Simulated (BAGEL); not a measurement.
# ROHF/cc-pVTZ (density fitting with qzvpp-jkfit) run of AlBr2 (SMILES [Br][Al][Br])

Aim: the energy change on altering one bond length of AlBr2 at ROHF/cc-pVTZ (density fitting with qzvpp-jkfit), from 2 runs. 

The results are computed with BAGEL 1.2.2.

### Step 1. The structure to begin with

The species is AlBr2 (3 atoms), meant as a doublet with charge 0. SMILES: `[Br][Al][Br]`. The coordinates come from a PBE0-D4/def2-TZVP relaxation.

Bond lengths: Br1–Al2 2.266 Å, Al2–Br3 2.266 Å. Angles: Br1–Al2–Br3 119.1°.

### Step 2. A single-point energy at ROHF/cc-pVTZ (density fitting with qzvpp-jkfit)

job.json

```json
{ "bagel": [

{
  "title": "molecule",
  "basis": "cc-pvtz.json",
  "df_basis": "qzvpp-jkfit",
  "angstrom": "true",
  "geometry": [
    { "atom": "Br", "xyz": [       0.607000,       1.799800,       0.519400 ] },
    { "atom": "Al", "xyz": [       0.569000,      -0.451900,       0.265200 ] },
    { "atom": "Br", "xyz": [      -1.186900,      -1.412700,      -0.797800 ] }
  ]
},

{ "title": "rohf", "nopen": 1 },

{ "title": "print", "file": "orbitals.molden", "orbitals": "true" }

]}
```

The basis set cc-pVTZ is read from a file made from the Basis Set Exchange's data (not shown).

The run is started by

```bash
$ BAGEL_NUM_THREADS=1 BAGEL job.json > job.out
```

Log:

```text
* using 1 threads per process

  ===============================================================
  ===============================================================

  *** Geometry ***

  { "atom" : "Br", "xyz" : [      1.147064,      3.401129,      0.981524 ] },
  { "atom" : "Al", "xyz" : [      1.075254,     -0.853967,      0.501155 ] },
  { "atom" : "Br", "xyz" : [     -2.242916,     -2.669616,     -1.507624 ] },

  Number of auxiliary basis functions:      660

  Since a DF basis is specified, we compute 2- and 3-index integrals:
    o Being stored without compression. Storage requirement is 0.076 GB

  Number of basis functions:      120
  Number of electrons      :       83

    * METHOD: MOLECULE                             0.94

  *** Open-shell HF ***

  === Nuclear Repulsion ===
   378.3520252201

      * DIIS with orbital gradients will be used.

  === ROHF iteration (cc-pvtz.json) ===
      0      -5386.91258179          0.01149301           0.67
      1      -5386.95795779          0.00649666           0.72
      2      -5386.96921017          0.00336429           0.68
      3      -5386.97279323          0.00081318           0.64
      4      -5386.97386882          0.00022500           0.61
      5      -5386.97407302          0.00007801           0.63
      6      -5386.97410866          0.00001914           0.74
      7      -5386.97411242          0.00000412           0.61
      8      -5386.97411404          0.00000132           0.81
      9      -5386.97411438          0.00000033           0.78
     10      -5386.97411430          0.00000009           0.61
     11      -5386.97411431          0.00000003           0.64
     12      -5386.97411431          0.00000001           0.69
     13      -5386.97411431          0.00000000           1.00
    * SCF iteration converged.

    * S^2 (ROHF) is 0.7500

    * Permanent dipole moment:
           (   -0.484813,     0.364272,    -0.228257) a.u.

    * METHOD: ROHF                                10.46

    * METHOD: PRINT                                0.03

  ===============================================================
```

It took 12 s on 1 thread of Intel Xeon Platinum 8259CL at 2.50GHz (Skylake/Cascade Lake), shared host; peak memory 0.26 GiB.

### Step 3. The distorted shape, same level

calc.json

```json
{ "bagel" : [

{
  "title" : "molecule",
  "basis" : "cc-pvtz.json",
  "df_basis" : "qzvpp-jkfit",
  "angstrom" : "true",
  "geometry" : [
    { "atom" : "Br", "xyz" : [       1.484944,       2.280197,       1.050896 ] },
    { "atom" : "Al", "xyz" : [       1.446944,       0.028497,       0.796696 ] },
    { "atom" : "Br", "xyz" : [      -1.186900,      -1.412700,      -0.797800 ] }
  ]
},

{
  "title" : "rohf",
  "nopen" : 1
},

{
  "title" : "print",
  "file" : "orbitals.molden",
  "orbitals" : "true"
}

]}
```

The basis set cc-pVTZ is read from a file made from the Basis Set Exchange's data (not shown).

The run is started by

```bash
$ BAGEL_NUM_THREADS=1 BAGEL calc.json > calc.out
```

Log:

```text
* using 1 threads per process

  ===============================================================
  ===============================================================

  *** Geometry ***

  { "atom" : "Br", "xyz" : [      2.806137,      4.308948,      1.985906 ] },
  { "atom" : "Al", "xyz" : [      2.734328,      0.053852,      1.505537 ] },
  { "atom" : "Br", "xyz" : [     -2.242916,     -2.669616,     -1.507624 ] },

  Number of auxiliary basis functions:      660

  Since a DF basis is specified, we compute 2- and 3-index integrals:
    o Being stored without compression. Storage requirement is 0.076 GB

  Number of basis functions:      120
  Number of electrons      :       83

    * METHOD: MOLECULE                             0.91

  *** Open-shell HF ***

  === Nuclear Repulsion ===
   308.8579947880

      * DIIS with orbital gradients will be used.

  === ROHF iteration (cc-pvtz.json) ===
      0      -5386.78745402          0.01406204           0.69
      1      -5386.85500706          0.00945901           0.63
      2      -5386.87504410          0.00550818           0.61
      3      -5386.88437893          0.00072025           0.60
      4      -5386.88511985          0.00025573           0.61
      5      -5386.88524014          0.00008207           0.63
      6      -5386.88526698          0.00004650           0.61
      7      -5386.88527548          0.00003635           0.61
      8      -5386.88527550          0.00003441           0.71
      9      -5386.88527707          0.00003123           0.67
     10      -5386.88524790          0.00002472           0.61
     11      -5386.88526040          0.00001610           0.61
     12      -5386.88529826          0.00001021           0.61
     13      -5386.88531811          0.00000690           0.60
     14      -5386.88529981          0.00000339           0.61
     15      -5386.88532570          0.00000138           0.61
     16      -5386.88532629          0.00000067           0.61
     17      -5386.88532773          0.00000025           0.64
     18      -5386.88532615          0.00000013           0.63
     19      -5386.88532637          0.00000006           0.62
     20      -5386.88532642          0.00000003           0.61
     21      -5386.88532650          0.00000002           0.63
     22      -5386.88532649          0.00000001           0.61
     23      -5386.88532649          0.00000001           0.60
    * SCF iteration converged.

    * S^2 (ROHF) is 0.7500

    * Permanent dipole moment:
           (   -2.361979,    -0.850881,    -1.384153) a.u.

    * METHOD: ROHF                                15.61

    * METHOD: PRINT                                0.03

  ===============================================================
```

It took 17 s on 1 thread of Intel Xeon Platinum 8259CL at 2.50GHz (Skylake/Cascade Lake), shared host; peak memory 0.26 GiB.

### Step 4. Outcome

At ROHF/cc-pVTZ (density fitting with qzvpp-jkfit):

| quantity | value |
| --- | --- |
| first shape: total energy | -5386.97411 Eh |
| first shape: dipole moment | 1.65 D |
| first shape: ⟨S²⟩ | 0.750 |
| distorted shape: total energy | -5386.88533 Eh |
| distorted shape: dipole moment | 7.29 D |
| distorted shape: ⟨S²⟩ | 0.750 |
| energy change with the Al2–Br3 bond stretched from 2.266 to 3.400 Å | 2.416 eV |

With the Al2–Br3 bond stretched from 2.266 to 3.400 Å the energy rises by 2.42 eV (233 kJ/mol). The first shape isn't relaxed at this level, so the change isn't measured from a minimum.
